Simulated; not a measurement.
# SiN2F6: one candidate structure

Aim: relax SiN2F6 from this start, Li2ZrF6 type (P-31m, No. 162), and see where it ends.

Program: an electronic-structure code. Level of theory: DFT PBE, scalar-relativistic, plane waves, PAW. These are calculated values, not measurements.

1 further run of the same task is left out (set aside as unsound or not needed).

### Step 1. The starting structure

The structure is trigonal, space group P-31m (No. 162). Conventional cell: a = 5.101 Å, b = 5.101 Å, c = 4.773 Å, α = 90.00°, β = 90.00°, γ = 120.00°. Si (site symmetry -3m) has 6 F at 2.05 Å in its first shell of neighbours. N (site symmetry 32) has 6 F at 2.11 Å in its first shell of neighbours. F (site symmetry m) has 1 Si at 2.05 Å and 2 N at 2.11 Å in its first shell of neighbours.

Coordinates:

```xyz
9
Lattice="5.1008 0.0000 0.0000 -2.5504 4.4174 0.0000 0.0000 0.0000 4.7731" Properties=species:S:1:pos:R:3 pbc="T T T"
Si    0.0000    0.0000    0.0000
N     0.0000    2.9450    2.3865
N     2.5504    1.4725    2.3865
F     1.6986    0.0000    1.1455
F    -0.8493    1.4710    1.1455
F     1.7011    2.9464    1.1455
F    -1.7011    2.9464    3.6275
F     3.4023    0.0000    3.6275
F     0.8493    1.4710    3.6275
```

### Step 2. Quick check of gap, pressure and forces

The input, input.yaml:

```yaml
crystal:
  lattice:
    - [5.1008312661, 0.0, 0.0]
    - [-2.5504156331, 4.417449457, 0.0]
    - [0.0, 0.0, 4.7730655601]
  atoms:
    - { symbol: Si, position: [0.0, 0.0, 0.0] }
    - { symbol: "N", position: [0.3333333333, 0.6666666667, 0.5] }
    - { symbol: "N", position: [0.6666666667, 0.3333333333, 0.5] }
    - { symbol: F, position: [0.333, 0.0, 0.24] }
    - { symbol: F, position: [0.0, 0.333, 0.24] }
    - { symbol: F, position: [0.667, 0.667, 0.24] }
    - { symbol: F, position: [0.0, 0.667, 0.76] }
    - { symbol: F, position: [0.667, 0.0, 0.76] }
    - { symbol: F, position: [0.333, 0.333, 0.76] }
basis:
  ecutwfc: 420
kpoints:
  mp_grid: { grid: [6, 6, 4] }
hamiltonian:
  xc: pbe
scf:
  occupations: { method: gaussian, width: 0.1 }
  lower_state_search: "off"
output:
  forces: true
  stress: true
  eigenvalues: true
```

Command:

```sh
$ dft run input.yaml --threads 1 --pin off --max-ram 2560MiB --backend cpu --events-out ev --progress --plain --runs-dir out
```

The log of the run:

```text
[... 35 lines left out ...]
SCF 1 converged in 7 iterations: F = -6236.501783 eV  dr2 = 7.71e-9
SCF converged after 7 iterations
Free energy (F): -6236.501783 eV
Harris-Foulkes:  -6236.501783 eV  (|F-HF|=6.99e-9)
Internal energy: -6236.463200 eV  (E = F + TS)
E sigma→0 (E₀):  -6236.482492 eV
Entropy (-TS):   -0.038583 eV (-4.287 meV/atom)
Fermi energy:    2.532216 eV
--- Per-component energies (eV) ---
  E_band       = -352.633938
  E_kinetic    = 1484.900966
  E_local      = -3940.962680  (includes V_loc(G=0)·N_el)
  E_nonlocal   = 556.069834
  E_hartree    = 1379.746749
  E_xc         = -636.954003
  E_vxc        = -790.221168  (∫ρ·V_xc dr)
  E_paw        = -1957.208162  (= ΣΔE_a)
  E_vpaw       = -421.928045  (= ΣTr[D̂ρ^β])
  E_aug_tail   = 0.012164  (compensation charges beyond the density's cutoff)
  E_ewald      = -3122.068068
  E_smearing   = -0.038583  (= −TS)
  E_closure    = 0.000000  (closes the sum)
  Σ components = -6236.501783   (vs F -6236.501783, Δ=0.00e0)
--- Forces (eV/Å), atoms counted from 1 ---
  atom   1  Si    -0.00000000     0.00000000     0.00000000
  atom   2  N     -0.00000000    -0.00000000    -0.00000000
  atom   3  N      0.00000000     0.00000000     0.00000000
  atom   4  F     -2.05103695    -0.00000000    -1.02568502
  atom   5  F      1.02551848    -1.77625011    -1.02568502
  atom   6  F      1.02551848     1.77625011    -1.02568502
  atom   7  F     -1.02551848     1.77625011     1.02568502
  atom   8  F      2.05103695     0.00000000     1.02568502
  atom   9  F     -1.02551848    -1.77625011     1.02568502
  max |Σ_I F_I| component: 6.66e-16 eV/Å
--- Stress (GPa, compression-positive) ---
      -13.412327      -0.000000       0.000000
        0.000000     -13.412327      -0.000000
        0.000000      -0.000000     -11.582737
  P = ⅓ Tr σ = -12.8025 GPa (-128.025 kbar)
--- Band table (eV; the first three rows and the last of 24) ---
  k-point 0: bands = ["-20.9856", "-20.2822", "-20.1894", "-20.1894", "-20.1454", "-20.1454", "-10.9019", "-10.5913", "-4.8746", "-3.3635", "-3.3635", "-3.2781", "-3.1983", "-3.1983", "-2.5698", "-2.1760", "-1.9943", "-1.9943", "-1.6278", "-1.6278", "-0.9364", "-0.9364", "-0.9184", "-0.6682", "-0.6682", "-0.6451", "2.2528", "2.8951", "2.8952", "2.9193", "2.9193", "3.3823", "3.8137", "8.7447", "9.1690", "9.1690", "12.0087"]
  k-point 1: bands = ["-20.8925", "-20.3925", "-20.1962", "-20.1962", "-20.1367", "-20.1367", "-10.8128", "-10.5821", "-5.3307", "-4.0223", "-4.0223", "-2.8283", "-2.7621", "-2.4549", "-2.4549", "-2.3054", "-2.3054", "-1.9408", "-1.2144", "-1.2144", "-0.8640", "-0.8640", "-0.7572", "-0.6803", "-0.6402", "-0.6402", "1.6621", "2.6047", "2.6047", "2.8324", "2.8324", "3.3326", "4.2689", "8.4321", "9.2807", "9.2807", "12.8234"]
  k-point 2: bands = ["-20.6939", "-20.6083", "-20.2014", "-20.2014", "-20.1297", "-20.1297", "-10.7194", "-10.5728", "-5.6706", "-4.2965", "-4.2965", "-2.9204", "-2.5832", "-2.5832", "-2.5163", "-1.9576", "-1.9576", "-1.6545", "-1.0233", "-1.0233", "-0.8306", "-0.7073", "-0.7073", "-0.6026", "-0.6026", "-0.4745", "1.1228", "2.2812", "2.2812", "2.7386", "2.7386", "3.2802", "4.6091", "8.1703", "9.3891", "9.3891", "13.5815"]
  k-point 23: bands = ["-20.5477", "-20.4232", "-20.4232", "-20.2045", "-20.2045", "-20.1842", "-10.6597", "-10.6597", "-6.0180", "-3.4502", "-3.4502", "-3.2016", "-3.2016", "-3.0431", "-1.8634", "-1.8254", "-1.7570", "-1.7570", "-1.2585", "-1.2585", "-1.1094", "-0.8642", "-0.7458", "-0.7458", "-0.5037", "-0.5037", "1.2396", "2.2859", "2.2859", "2.9767", "2.9767", "3.0209", "4.6953", "8.6717", "9.0801", "9.0801", "13.6180"]
```

Run time: 5 s. Hardware: 1 thread of Arm Neoverse V2, shared host; peak memory 0.37 GiB.

Read-out: pressure -12.8 GPa, largest force 2.29 eV/Å, gap on this mesh none (metal). Stress or forces are large, so a loose relaxation on a coarse mesh comes first.

### Step 3. Rough relaxation on the coarse mesh

Edit input.yaml of step 2 so:

```diff
@@ -7,4 +7,4 @@
     - { symbol: Si, position: [0.0, 0.0, 0.0] }
-    - { symbol: "N", position: [0.3333333333, 0.6666666667, 0.5] }
-    - { symbol: "N", position: [0.6666666667, 0.3333333333, 0.5] }
+    - { symbol: "N", position: [0.3333333333, 0.6666666667, 0.5], spin: 1.68 }
+    - { symbol: "N", position: [0.6666666667, 0.3333333333, 0.5], spin: 1.68 }
     - { symbol: F, position: [0.333, 0.0, 0.24] }
@@ -28 +28,9 @@
   eigenvalues: true
+  populations: true
+magnetization:
+  spin_polarized: true
+relax:
+  adjacent_minimum: "off"
+  f_tol: 0.04
+  max_steps: 70
+  cell: { stress_tol: 0.4 }
```

Command:

```sh
$ dft run input.yaml --threads 1 --pin off --max-ram 2560MiB --backend cpu --events-out ev --progress --plain --runs-dir out
```

The log of the run:

```text
Warning: RAYON_NUM_THREADS=1 ignored (pool sized by the plan → 1); use --threads N
Engine: dft, aarch64-unknown-linux-gnu
Pseudopotentials: kind: paw
Pseudopotential: Si, paw, valence charge 4, recommended cutoff 420 eV (normal), Si.paw
Pseudopotential: N, paw, valence charge 5, recommended cutoff 420 eV (normal), N.paw
Pseudopotential: F, paw, valence charge 7, recommended cutoff 420 eV (normal), F.paw
Functional definition: PBE
  parameter kappa = 0.804
  parameter beta = 0.06672455060314922
  exchange = pbe_x(kappa = kappa, mu = beta*pi^2/3)
  correlation = pbe_c(beta = beta)
Crystal: 9 atoms, lattice volume = 107.550 Å³
Basis set: ecut = 420 eV, 2097 PW (Γ), exchange–correlation on 72×72×64 points (8 copies of the dense FFT grid, shifted against one another)
Bands: 39, of which v1, the nominal top of the filled ones, is band 28 counted from 1 (27 counted from 0)
Symmetry: 12 space group operations
Space group: P-31m (ITA 162), of the structure as read, at distance tolerance 4.8e-5 Å
Magnetic group: BNS 162.73 (UNI 1303), of the structure as read, at distance tolerance 4.8e-5 Å
k-points: 24 of 144
Non-local potential: Si, projectors of the file, l = 0: 2, l = 1: 2, l = 2: 2
Non-local potential: N, projectors of the file, l = 0: 2, l = 1: 2, l = 2: 1
Non-local potential: F, projectors of the file, l = 0: 2, l = 1: 2, l = 2: 1
PAW form: soft (Blöchl's): semilocal exchange-correlation on the pseudo side does not see the compensation charge
PAW one-centre angular grid: Si, 110 points (default); XC on 64 Gauss nodes
PAW one-centre angular grid: N, 110 points (default); XC on 64 Gauss nodes
PAW one-centre angular grid: F, 110 points (default); XC on 64 Gauss nodes
Starting moments: Σ|m| = 3.36 μB on 2 of 9 sites
Initial wavefunctions: pseudopotential atomic-orbital guess
Functional: x = pbe(κ = 0.804, μ = 0.2195149727645171), c = pbe(β = 0.06672455060314922)
SCF iter   1: F=—  HF=-6237.849293 eV  |F-HF|=—  |Δ(HF+E_count)|=         —  Δρ=3.69e-2 (↑3.69e-2 ↓2.66e-2)  dr2=1.94e0  dr2_m=3.28e-1  M=3.999 μB ∫|m|=4.013 μB  β_m=1.00  ethr=3.10e-3  ⟨swp⟩=6.1  Hψ=7724  notcnv=0  defer=22
preconditioner: auto → Kerker (q_TF=auto, 2.447 Å⁻¹)  [metal: Δε(μ)=0.008 eV  Ē_g=14.351 eV  σ=0.100 eV  W_gap=0.04  n_scr=20 (ndim 8)  ℏωp=26.8 eV  f_vac=0.036  D(μ)=7.71/eV (n_scr^D=70)]
spin=Collinear: Kerker preconditioning applied to the charge; magnetization (m = ρ↑ − ρ↓) channel mixes plain (no charge-response kernel on spin).
SCF iter   2: F=—  HF=-6237.715092 eV  |F-HF|=—  |Δ(HF+E_count)|=   1.34e-1  Δρ=2.32e-2 (↑2.32e-2 ↓1.80e-2)  dr2=1.03e0  dr2_m=4.21e-2  M=4.000 μB ∫|m|=4.054 μB  β_m=1.00  ethr=3.10e-3  ⟨swp⟩=2.0  Hψ=2724  notcnv=0  defer=129
SCF iter   3: F=—  HF=-6237.557779 eV  |F-HF|=—  |Δ(HF+E_count)|=   1.57e-1  Δρ=5.21e-3 (↑5.21e-3 ↓4.35e-3)  dr2=5.16e-2  dr2_m=1.59e-3  M=3.982 μB ∫|m|=4.042 μB  β_m=0.30  ethr=1.84e-3  ⟨swp⟩=2.4  Hψ=2981  notcnv=0  defer=202
SCF iter   4: F=—  HF=-6237.590058 eV  |F-HF|=—  |Δ(HF+E_count)|=   3.23e-2  Δρ=2.44e-3 (↑2.39e-3 ↓2.44e-3)  dr2=1.79e-2  dr2_m=6.14e-4  M=3.988 μB ∫|m|=4.052 μB  β_m=1.00  ethr=9.21e-5  ⟨swp⟩=2.0  Hψ=2554  notcnv=0  defer=204
SCF iter   5: F=—  HF=-6237.610420 eV  |F-HF|=—  |Δ(HF+E_count)|=   2.04e-2  Δρ=1.24e-3 (↑1.15e-3 ↓1.24e-3)  dr2=1.65e-3  dr2_m=5.57e-5  M=3.988 μB ∫|m|=4.057 μB  β_m=1.00  ethr=3.19e-5  ⟨swp⟩=2.0  Hψ=2809  notcnv=0  defer=204
SCF iter   6: F=—  HF=-6237.621138 eV  |F-HF|=—  |Δ(HF+E_count)|=   1.07e-2  Δρ=7.76e-4 (↑7.76e-4 ↓3.41e-4)  dr2=8.29e-4  dr2_m=9.21e-5  M=3.990 μB ∫|m|=4.061 μB  β_m=1.00  ethr=2.95e-6  ⟨swp⟩=2.1  Hψ=2748  notcnv=0  defer=204
SCF iter   7: F=—  HF=-6237.625979 eV  |F-HF|=—  |Δ(HF+E_count)|=   4.84e-3  Δρ=5.21e-4 (↑5.21e-4 ↓1.81e-4)  dr2=1.83e-4  dr2_m=4.69e-5  M=3.989 μB ∫|m|=4.060 μB  β_m=1.00  ethr=1.48e-6  ⟨swp⟩=2.3  Hψ=2193  notcnv=0  defer=204
SCF iter   8: F=—  HF=-6237.628575 eV  |F-HF|=—  |Δ(HF+E_count)|=   2.60e-3  Δρ=3.58e-4 (↑3.58e-4 ↓1.32e-4)  dr2=7.46e-5  dr2_m=2.03e-5  M=3.989 μB ∫|m|=4.060 μB  β_m=0.30  ethr=3.26e-7  ⟨swp⟩=2.5  Hψ=2718  notcnv=0  defer=204
Mixer restart at iter 8: flushing history
spin-set hold released at iteration 8 (site moments contracting): the magnetisation degrees of freedom join the quasi-Newton model from the next iteration; the mixer history was flushed
SCF iter   9: F=—  HF=-6237.629954 eV  |F-HF|=—  |Δ(HF+E_count)|=   1.38e-3  Δρ=3.32e-4 (↑3.32e-4 ↓1.00e-4)  dr2=5.83e-5  dr2_m=2.01e-5  M=3.989 μB ∫|m|=4.061 μB  β_m=0.65  ethr=1.33e-7  ⟨swp⟩=2.4  Hψ=2704  notcnv=0  defer=204
SCF iter  10: F=—  HF=-6237.631353 eV  |F-HF|=—  |Δ(HF+E_count)|=   1.40e-3  Δρ=1.63e-4 (↑1.63e-4 ↓4.08e-5)  dr2=1.88e-5  dr2_m=6.31e-6  M=3.989 μB ∫|m|=4.061 μB  β_m=0.78  ethr=1.04e-7  ⟨swp⟩=2.0  Hψ=2853  notcnv=0  defer=204
SCF iter  11: F=—  HF=-6237.631331 eV  |F-HF|=—  |Δ(HF+E_count)|=   2.20e-5  Δρ=7.50e-5 (↑7.50e-5 ↓6.20e-5)  dr2=1.04e-5  dr2_m=1.36e-6  M=3.989 μB ∫|m|=4.061 μB  β_m=0.79  ethr=3.35e-8  ⟨swp⟩=2.0  Hψ=2584  notcnv=0  defer=204
SCF iter  12: F=—  HF=-6237.631331 eV  |F-HF|=—  |Δ(HF+E_count)|=   8.96e-8  Δρ=1.56e-5 (↑1.56e-5 ↓9.10e-6)  dr2=5.56e-7  dr2_m=6.16e-8  M=3.989 μB ∫|m|=4.060 μB  β_m=0.89  ethr=1.85e-8  ⟨swp⟩=2.2  Hψ=2665  notcnv=0  defer=204
SCF iter  13: F=—  HF=-6237.631331 eV  |F-HF|=—  |Δ(HF+E_count)|=   1.88e-7  Δρ=3.81e-6 (↑3.81e-6 ↓3.81e-6)  dr2=1.18e-7  dr2_m=1.89e-9  M=3.989 μB ∫|m|=4.060 μB  β_m=0.95  ethr=9.93e-10  ⟨swp⟩=2.3  Hψ=2641  notcnv=0  defer=204
SCF iter  14: F=-6237.631331 eV  HF=-6237.631331 eV  |F-HF|=7.89e-10  |Δ(HF+E_count)|=   3.09e-8  Δρ=2.37e-6 (↑2.37e-6 ↓1.56e-6)  dr2=2.51e-8  dr2_m=1.17e-9  M=3.989 μB ∫|m|=4.060 μB  ethr=1.79e-10  ⟨swp⟩=10.1  Hψ=7035  notcnv=0
SCF 1 converged in 14 iterations: F = -6237.631331 eV  dr2 = 2.51e-8
relax step   1: F+E_penalty+E_count = -6237.63133111 eV  Δ(F+E_penalty+E_count) = +0.000e0 eV  max|allowed force component| = 2.811e0 eV/Å  Δτ_max = 0.0000 Å  P = -11.935 GPa  Ω = 107.550 Å³  (14 SCF iters, dr2 threshold 1.00e-7 eV, accepted)
[... 17 lines left out ...]
relax step   2: F+E_penalty+E_count = -6240.62162553 eV  Δ(F+E_penalty+E_count) = -2.990e0 eV  max|allowed force component| = 2.185e0 eV/Å  Δτ_max = 0.1550 Å  P = -10.507 GPa  Ω = 105.617 Å³  energy of the carried Pulay correction = +1.019e-2 eV  (9 SCF iters, dr2 threshold 9.00e-7 eV, accepted)
[... 17 lines left out ...]
relax step   3: F+E_penalty+E_count = -6242.05917703 eV  Δ(F+E_penalty+E_count) = -1.438e0 eV  max|allowed force component| = 1.238e0 eV/Å  Δτ_max = 0.1963 Å  P = +11.185 GPa  Ω = 98.898 Å³  energy of the carried Pulay correction = +4.711e-2 eV  (10 SCF iters, dr2 threshold 9.00e-7 eV, accepted)
[... 14 lines left out ...]
relax step   4: F+E_penalty+E_count = -6242.31950910 eV  Δ(F+E_penalty+E_count) = -2.603e-1 eV  max|allowed force component| = 2.302e-1 eV/Å  Δτ_max = 0.0485 Å  P = +1.090 GPa  Ω = 102.334 Å³  energy of the carried Pulay correction = +2.793e-2 eV  (8 SCF iters, dr2 threshold 9.00e-7 eV, accepted)
[... 12 lines left out ...]
relax step   5: F+E_penalty+E_count = -6242.33391964 eV  Δ(F+E_penalty+E_count) = -1.441e-2 eV  max|allowed force component| = 2.267e-2 eV/Å  Δτ_max = 0.0399 Å  P = -0.176 GPa  Ω = 107.441 Å³  energy of the carried Pulay correction = +5.707e-4 eV  (7 SCF iters, dr2 threshold 9.00e-7 eV, accepted)
[... 11 lines left out ...]
relax step   6: F+E_penalty+E_count = -6242.33330224 eV  Δ(F+E_penalty+E_count) = +6.174e-4 eV  max|allowed force component| = 2.260e-2 eV/Å  Δτ_max = 0.0000 Å  P = -0.184 GPa  Ω = 107.441 Å³  stress off target by 2.98e-1 GPa  SCF on the basis re-selected at this cell (its energy is not comparable with the rows above)  (6 SCF iters)
basis re-selected at this cell: Δ(F+E_penalty+E_count) = +6.174e-4 eV, ΔP = -0.008 GPa vs the last step (what re-selecting the basis moved, of the pressure what is left beyond the Pulay correction that the steps carried, after the strain that the cell walked since its last selection, with what the two solves' SCF thresholds leave and, on support functions, any second-order correction that the steps lacked; it is no measure of the basis error at this ecutwfc). This SCF's stress stands 2.98e-1 GPa from its target on what of the cell is left free (relax.cell.stress_tol is 4.00e-1 GPa) and its largest allowed force component is 2.26e-2 eV/Å (relax.f_tol is 4.00e-2 eV/Å): within both
SCF converged after 6 iterations
Magnetization: 4.0000 μB (30.0000 up, 26.0000 down)
Absolute magnetization: 4.6745 μB (∫|ρ↑−ρ↓|, with the PAW one-centre terms)
Spin contamination: 0.3087 ħ² per cell (⟨S²⟩ above its minimum at these occupations)
Per-site moments (μB) at R_I (Å): [(0.011617324550715671, 0.7080829318514168), (1.8615341541769568, 0.9620473753463351), (1.8615341541769568, 0.9620473753463348), (-0.03438941747138077, 0.7080829318514175), (-0.03438941747138077, 0.7080829318514174), (-0.034389417471380884, 0.7080829318514171), (-0.03438941747138083, 0.7080829318514169), (-0.03438941747138083, 0.7080829318514168), (-0.034389417471380766, 0.708082931851417)]
Free energy (F): -6242.333302 eV
Harris-Foulkes:  -6242.333302 eV  (|F-HF|=1.22e-10)
Internal energy: -6242.296505 eV  (E = F + TS)
E sigma→0 (E₀):  -6242.314903 eV
Entropy (-TS):   -0.036798 eV (-4.089 meV/atom)
Fermi energy:    0.478081 eV
--- Per-component energies (eV) ---
  E_band       = -384.032335
  E_kinetic    = 1512.081267
  E_local      = -4218.686513  (includes V_loc(G=0)·N_el)
  E_nonlocal   = 560.014666
  E_hartree    = 1496.493979
  E_xc         = -642.846395
  E_vxc        = -798.086621  (∫ρ·V_xc dr)
  E_paw        = -1965.826581  (= ΣΔE_a)
  E_vpaw       = -432.355792  (= ΣTr[D̂ρ^β])
  E_aug_tail   = 0.012388  (compensation charges beyond the density's cutoff)
  E_ewald      = -2983.539315
  E_smearing   = -0.036798  (= −TS)
  E_closure    = 0.000000  (closes the sum)
  Σ components = -6242.333302   (vs F -6242.333302, Δ=0.00e0)
--- Forces (eV/Å), atoms counted from 1 ---
  atom   1  Si     0.00000000    -0.00000000     0.00000000
  atom   2  N     -0.00000000    -0.00000000    -0.00000000
  atom   3  N      0.00000000     0.00000000     0.00000000
  atom   4  F     -0.02259978    -0.00000000     0.00556555
  atom   5  F      0.01129989    -0.01957199     0.00556555
  atom   6  F      0.01129989     0.01957199     0.00556555
  atom   7  F     -0.01129989     0.01957199    -0.00556555
  atom   8  F      0.02259978     0.00000000    -0.00556555
  atom   9  F     -0.01129989    -0.01957199    -0.00556555
  max |Σ_I F_I| component: 6.94e-18 eV/Å
--- Stress (GPa, compression-positive) ---
       -0.127435       0.000000       0.000000
        0.000000      -0.127435       0.000000
        0.000000      -0.000000      -0.298046
  P = ⅓ Tr σ = -0.1843 GPa (-1.843 kbar)
--- Band table (eV; the first three rows and the last of 48) ---
  k-point 0 ↑: bands = ["-22.2148", "-20.9270", "-20.9270", "-20.9040", "-20.4621", "-20.4621", "-12.9906", "-12.3394", "-5.9810", "-4.3981", "-4.2988", "-4.2988", "-3.5929", "-3.5929", "-3.1106", "-2.5125", "-2.5125", "-2.0160", "-1.9958", "-1.9958", "-1.3381", "-1.2905", "-0.9313", "-0.9313", "-0.9254", "-0.9254", "0.1757", "0.3554", "0.3554", "0.5373", "0.5373", "0.9960", "9.2783", "12.8446", "14.0546", "14.6912", "14.6912", "14.8914", "15.7625"]
[... 3 lines left out ...]
--- Relaxed structure (5 steps of the walk, 5 accepted, 1 SCFs on fresh bases) ---
  F+E_penalty+E_count = -6242.33330224 eV   max|allowed force component| = 2.260e-2 eV/Å   (the final SCF, on the basis selected at the relaxed cell)
  cell:  # Å, volume = 107.4407 Å³
    - [5.107895510729826, 2.8907563433601885e-11, 2.257091424770078e-19]
    - [-2.5539477553899474, 4.423567272154065, -4.514182849584063e-19]
    - [2.1120567969187645e-19, -3.6581896807342e-19, 4.755041015072366]
  atoms:
    - { symbol: Si, position: [-4.542879770769977e-19, -2.2689216589413633e-18, 7.773580147480247e-19] }
    - { symbol: N, position: [0.33333333333333326, 0.6666666666666667, 0.5000000000000001] }
    - { symbol: N, position: [0.666666666666667, 0.3333333333333333, 0.5000000000000001] }
    - { symbol: F, position: [0.2761228246264521, -3.173880862530718e-18, 0.20576930228855345] }
    - { symbol: F, position: [1.1054521689654888e-31, 0.276122824626452, 0.20576930228855345] }
    - { symbol: F, position: [0.7238771753735481, 0.7238771753735481, 0.20576930228855342] }
    - { symbol: F, position: [1.1102230246251607e-16, 0.7238771753735481, 0.7942306977114468] }
    - { symbol: F, position: [0.7238771753735481, -1.3639624567558389e-18, 0.7942306977114468] }
    - { symbol: F, position: [0.2761228246264521, 0.27612282462645205, 0.7942306977114468] }
--- Löwdin populations: 9 sites ---
  site symbol       q [e]    m [muB]
     0     Si      2.0848     0.0210
     1      N      4.6596     2.1158
     2      N      4.6596     2.1158
     3      F      7.3770    -0.0485
     4      F      7.3770    -0.0485
     5      F      7.3770    -0.0485
     6      F      7.3770    -0.0485
     7      F      7.3770    -0.0485
     8      F      7.3770    -0.0485
  spilling = 0.005962 (of n_electrons = 56.000000)
```

Wall time 88 s (1 thread of Arm Neoverse V2, shared host); peak memory 0.45 GiB.

Relaxation path:

| step | E - E(step 1) (eV/cell) | largest force component (eV/Å) | pressure (GPa) | volume (Å³) |
| --- | --- | --- | --- | --- |
| 1 | 0.0000 | 2.8108 | -11.93 | 107.55 |
| 2 | -2.9903 | 2.1851 | -10.51 | 105.62 |
| 3 | -4.4278 | 1.2378 | 11.19 | 98.90 |
| 4 | -4.6882 | 0.2302 | 1.09 | 102.33 |
| 5 | -4.7026 | 0.0227 | -0.18 | 107.44 |
| 6 | -4.7020 | 0.0226 | -0.18 | 107.44 |

Step 1 is the start. Step 6 repeats the geometry before it on a plane-wave basis chosen anew for that cell, so its energy need not be comparable with the rows above.

|  | before | after | change |
| --- | --- | --- | --- |
| a (Å) | 5.101 | 5.108 | +0.1 % |
| b (Å) | 5.101 | 5.108 | +0.1 % |
| c (Å) | 4.773 | 4.755 | -0.4 % |
| volume (Å³/atom) | 11.95 | 11.94 | -0.1 % |
| shortest distance (Å) | 2.049 | 1.717 | -16.2 % |
| space group (0.01 Å) | P-31m | P-31m | same |

Forces and stress were held to the start's 12 operations: a distortion of lower symmetry was not tested.

By site:

| atom | moment in the atom's sphere (μB) | Löwdin electrons |
| --- | --- | --- |
| Si1 | 0.01 | 2.08 |
| N2 | 1.86 | 4.66 |
| N3 | 1.86 | 4.66 |
| F4 | -0.03 | 7.38 |
| F5 | -0.03 | 7.38 |
| F6 | -0.03 | 7.38 |
| F7 | -0.03 | 7.38 |
| F8 | -0.03 | 7.38 |
| F9 | -0.03 | 7.38 |

The Löwdin counts miss 0.33 of the 56 electrons, which the atomic orbitals do not span, so they are no charges.

[end of part 1 of 2]
